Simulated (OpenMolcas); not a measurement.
# Sc²⁺ among point charges: CASSCF and CASPT2 levels and susceptibility

How does a field of 5 point charges split the states of Sc²⁺, and what χT follows?

The numbers are computed with OpenMolcas 26.06 (state-averaged CASSCF and CASPT2, spin-orbit coupling by RASSI with atomic mean-field integrals), except any that are marked as measured or tabulated.

## (1) The atom as given

- Species: Sc²⁺ (scandium, Z = 21, 19 electrons)
- Basis: ANO-RCC-VDZP [5s4p2d1f], 34 functions
- Scalar Hamiltonian: DKH2, point nucleus
- Inactive shells: 1s 2s 2p 3s 3p
- Active space: 1 electron in 5 orbitals (3d)
- Some configurations of this space: 3d
- Orbitals: optimised for each spin and parity, averaged over all roots

Outer shells as boxes (Hund's rule):

3d
```
3d [↑ ][  ][  ][  ][  ]
```

The ion sits among 5 point charges of -0.8 e arranged as a square pyramid (C4v), 2.04 Å from the ion, with the axial distance 2.346 Å.

The work runs as a chain of OpenMolcas steps in one folder; each step below is one input file. Labels, J, g values, rates, χT and fits are worked out afterwards by a script from the matrices that RASSI stores.

## (2) Basis and integrals

Contents of a.inp:

```
&GATEWAY
Coord
1

Sc 0.0 0.0 0.0
Basis=ANO-RCC-VDZP
Group=NoSym
NoMove
AngMom=0.0 0.0 0.0
AMFI
XField
5 Angstrom 0
2.040000 0.000000 0.000000 -0.800000
0.000000 2.040000 0.000000 -0.800000
-2.040000 0.000000 0.000000 -0.800000
0.000000 -2.040000 0.000000 -0.800000
0.000000 0.000000 2.346000 -0.800000
&SEWARD
```

Run with:

```bash
> OMP_NUM_THREADS=1 MOLCAS_MEM=1689 MOLCAS_PROJECT=a pymolcas a.inp > a.log
```

The log of the run:

```text
Basis set label: SC.ANO-RCC...5S4P2D1F.

      Electronic valence basis set:
      ------------------
      Associated Effective Charge  21.000000 au
      Associated Actual Charge     21.000000 au
      Nuclear Model: Point charge

      Shell  nPrim  nBasis  Cartesian Spherical Contaminant
         s      21       5        X
         p      15       4        X
         d      10       2                 X
         f       6       1                 X
                  Relativistic Douglas-Kroll-Hess integrals:
                    - DKH order of Hamiltonian: 2
                    - DKH order of Properties : 0
                  Atomic mean-field integrals
```

## (3) Reference wave functions, doublets, 5 roots

Contents of a.inp:

```
&RASSCF
FileOrb=start.orb
Symmetry=1
Spin=2
nActEl=1 0 0
Inactive=9
Ras2=5
CIRoot=5 5 1
SDav=5
CIMx=300
Iter=120 100
PrWF=0.3
OrbListing=Nothing
MaxOrb=0
>>> COPY $Project.JobIph JOB001
```

start.orb holds the contracted functions of the basis, ordered by shell, or the orbitals of the step before.

The log of the run, shortened:

```text
[...]
      Number of active orbitals                  5
[...]
      Spin quantum number                      0.5
[...]
      Active orbitals                            5
[...]
      Number of CSFs                             5
      Number of root(s) required                 5
[...]
      Convergence after 16 iterations
[...]
      Natural orbitals and occupation numbers for root  1
      sym 1:   0.000000   0.000000   1.000000   0.000000   0.000000
      Natural orbitals and occupation numbers for root  2
      sym 1:   0.000000   1.000000   0.000000   0.000000   0.000000
      Natural orbitals and occupation numbers for root  3
      sym 1:   0.000000   0.000000   0.000000   1.000000   0.000000
::    RASSCF root number  1 Total energy:   -764.69581383
::    RASSCF root number  2 Total energy:   -764.67455632
::    RASSCF root number  3 Total energy:   -764.67455632
::    RASSCF root number  4 Total energy:   -764.65516009
::    RASSCF root number  5 Total energy:   -764.62499362
```

## (4) State interaction with spin-orbit coupling

Contents of a.inp:

```
&RASSI
NrOfJobIphs=1 5
1 2 3 4 5
IphNames
JOB001
EJob
SpinOrbit
DIPRint=1.0
SOCoupling=1000.0
Subsets=2
Property=9
'ANGMOM' 1 'ANGMOM' 2 'ANGMOM' 3 'MLTPL  1' 1 'MLTPL  1' 2 'MLTPL  1' 3
'AMFI' 1 'AMFI' 2 'AMFI' 3
SOProperty=3
'ANGMOM' 1 'ANGMOM' 2 'ANGMOM' 3
```

The log of the run, shortened:

```text
SPIN-FREE ENERGIES:
  (Shifted by EMIN (a.u.) =       -764.6958138305)
 SF State       Relative EMIN(au)   Rel lowest level(eV)    D:o, cm**(-1)      L_eff
     1             0.0000000000        0.0000000000              0.0000         1.5
     2             0.0212575126        0.5784463871           4665.4848         1.8
     3             0.0212575126        0.5784463871           4665.4848         1.8
     4             0.0406537426        1.1062446916           8922.4652         2.0
     5             0.0708202138        1.9271161920          15543.2403         2.0
     Dipole printing threshold changed to   1.00000000E+00
[...]
Eigenvalues of complex Hamiltonian:
   -----------------------------------
  (Shifted by EMIN (a.u.) =       -764.6958138305)
 SO State       Relative EMIN(au)   Rel lowest level(eV)    D:o, cm**(-1)     J-value
     1            -0.0000053881        0.0000000000              0.0000         1.7
     2            -0.0000053881        0.0000000000              0.0000         1.7
     3             0.0210933467        0.5741258211           4630.6370         1.7
     4             0.0210933467        0.5741258211           4630.6370         1.7
     5             0.0214229191        0.5830939414           4702.9698         1.7
     6             0.0214229191        0.5830939414           4702.9698         1.7
     7             0.0406524907        1.1063572432           8923.3730         1.2
     8             0.0406524907        1.1063572432           8923.3730         1.2
     9             0.0708256132        1.9274097336          15545.6079         1.2
    10             0.0708256132        1.9274097336          15545.6079         1.2
Weights of the five most important spin-orbit-free states for each spin-orbit state.
[...]
```

Time for these steps: 2 s (1 thread of Arm Neoverse V1, shared host).

Spin-free states:

```csv
state,degeneracy,E (cm-1),free-ion L (%)
doublet,1,0,D (100)
doublet,2,4665,D (100)
doublet,1,8922,D (100)
doublet,1,15543,D (100)
```

With spin-orbit coupling:

| E (cm-1) | Degeneracy | 2S+1 | g |
| --- | --- | --- | --- |
| 0.0 | 2 | 2 | 1.94 1.94 2.00 |
| 4631 | 2 | 2 | 0.00 0.06 0.06 |
| 4703 | 2 | 2 | 0.02 0.02 4.00 |
| 8923 | 2 | 2 | 1.91 2.04 2.04 |
| 15546 | 2 | 2 | 2.02 2.02 2.10 |

Principal g values are given for doublets only; a zero marks a field direction without first-order Zeeman splitting.

Powder χT (cm³ K/mol): 0.36 at 2 K, 0.36 at 5 K, 0.36 at 10 K, 0.36 at 20 K, 0.37 at 50 K, 0.37 at 100 K, 0.38 at 150 K, 0.39 at 200 K, 0.40 at 250 K, 0.40 at 300 K.

Orbitals of the lowest block (energies include the constant potential of the surroundings):

```csv
shell,space,energy (hartree),mean occupation,⟨r²⟩ (bohr²)
1s,inactive,-166.4231,2.000,0.00713
2s,inactive,-18.8617,2.000,0.137
2p,inactive,-15.2881,6.000,0.115
3s,inactive,-2.1748,2.000,1.32
3p,inactive,-1.1610,6.000,1.59
3d,RAS2,,1.000,4.76
```

## (5) CASPT2: IPEA 0.25, imaginary shift 0.1 (closed shells correlated: 3s 3p)

Contents of a.inp:

```
>>> COPY JOB001 $Project.JobIph
&CASPT2
Multistate=5 1 2 3 4 5
NoMult
Frozen=5
IPEA=0.25
Imaginary=0.1
MaxIter=60
WThr=0.0 0.3 0.05
PrWF=0.5
NoMix
```

The log of the run:

```text
Orbital specifications:
      -----------------------

      Symmetry species                           1
                                                 a
      Frozen orbitals                            5
      Inactive orbitals                          4
      Active orbitals                            5
      Secondary orbitals                        20
      Deleted orbitals                           0
      Number of basis functions                 34
Type of calculation                        SS-CASPT2
      Fock operator                              state-specific
      IPEA shift                                 0.25
      Real shift                                 0.00
      Imaginary shift                            0.10
      The input orbitals will be transformed to quasi-canonical
Reference energy:        -764.6958138305
      E2 (Non-variational):      -0.2171322891
      Shift correction:          -0.0001227097
      E2 (Variational):          -0.2172549989
      Total energy:            -764.9130688294
      Residual norm:              0.0000002870
      Reference weight:           0.95393
      Contributions to the CASPT2 correlation energy
      Active & Virtual Only:          0.0000000032
      One Inactive Excited:          -0.0335920941
      Two Inactive Excited:          -0.1835401982
Reference energy:        -764.6745563179
      E2 (Non-variational):      -0.2149469087
      Shift correction:          -0.0001112232
      E2 (Variational):          -0.2150581318
      Total energy:            -764.8896144497
      Residual norm:              0.0000002847
      Reference weight:           0.95557
      Contributions to the CASPT2 correlation energy
      Active & Virtual Only:         -0.0000000025
      One Inactive Excited:          -0.0387260424
      Two Inactive Excited:          -0.1762208638
::    CASPT2 Root  1     Total energy:   -764.91306883
::    CASPT2 Root  2     Total energy:   -764.88961445
::    CASPT2 Root  3     Total energy:   -764.88961445
::    CASPT2 Root  4     Total energy:   -764.87038994
::    CASPT2 Root  5     Total energy:   -764.84012417
```

Time for this run: 0.6 s (1 thread of Arm Neoverse V1, shared host).

SS-CASPT2: lowest energy less the reference's lowest, -0.2173 hartree; reference weights 0.954 to 0.956.

Spin-free states:

```
  state  degeneracy  E (cm-1)  free-ion L (%)
doublet           1         0         D (100)
doublet           2      5148         D (100)
doublet           1      9367         D (100)
doublet           1     16010         D (100)
```

With spin-orbit coupling:

```tsv
E (cm-1)	Degeneracy	2S+1	g
0	2	2	1.94 1.94 2.00
5110	2	2	0.00 0.06 0.06
5190	2	2	0.02 0.02 4.00
9370	2	2	1.91 2.04 2.04
16010	2	2	2.02 2.02 2.10
```

Powder χT (cm³ K/mol): 0.36 at 2 K, 0.36 at 5 K, 0.36 at 10 K, 0.36 at 20 K, 0.37 at 50 K, 0.37 at 100 K, 0.38 at 150 K, 0.39 at 200 K, 0.39 at 250 K, 0.40 at 300 K.

## (6) The methods side by side

A. CASSCF
B. SS-CASPT2, IPEA 0.25, imaginary shift 0.1 (closed shells correlated: 3s 3p)

| method | ground state | first state of that spin (cm-1) | first gap with spin-orbit (cm-1) | χT at 300 K |
| --- | --- | --- | --- | --- |
| A | doublet | doublet 4665 | 4630.6 | 0.40 |
| B | doublet | doublet 5148 | 5112.6 | 0.40 |

## (7) What came out

| quantity | value |
| --- | --- |
| method | SS-CASPT2, IPEA 0.25, imaginary shift 0.1 (closed shells correlated: 3s 3p) |
| spin-free ground state | doublet, 1-fold in its orbital part |
| first state of the same spin within the active space | doublet at 5150 cm⁻¹ |
| lowest level | 2-fold, g = 1.94, 1.94, 2.00 |
| next level | 5112.6 cm⁻¹ |
| χT at 300 K | 0.40 cm³ K/mol |
| effective moment at 300 K | 1.79 μB |

Cost by method:

| method | time of its own steps | time with the reference |
| --- | --- | --- |
| A. CASSCF | 2 s | 2 s |
| B. SS-CASPT2, IPEA 0.25, imaginary shift 0.1, +3s 3p | 0.6 s | 2.6 s |

Times are of one thread on a shared host.

**Reading.** The spin-free ground state (doublet) comes to 100 % from free-ion D terms and keeps the highest spin of the shell. χT at 300 K is 0.40, against 0.38 cm³ K/mol for the spin alone; near agreement at one temperature doesn't show that the orbital moment is quenched. The field of point charges can differ much from that of real complexes. Point charges carry no covalency, so the field is a model and not that of real ligands.
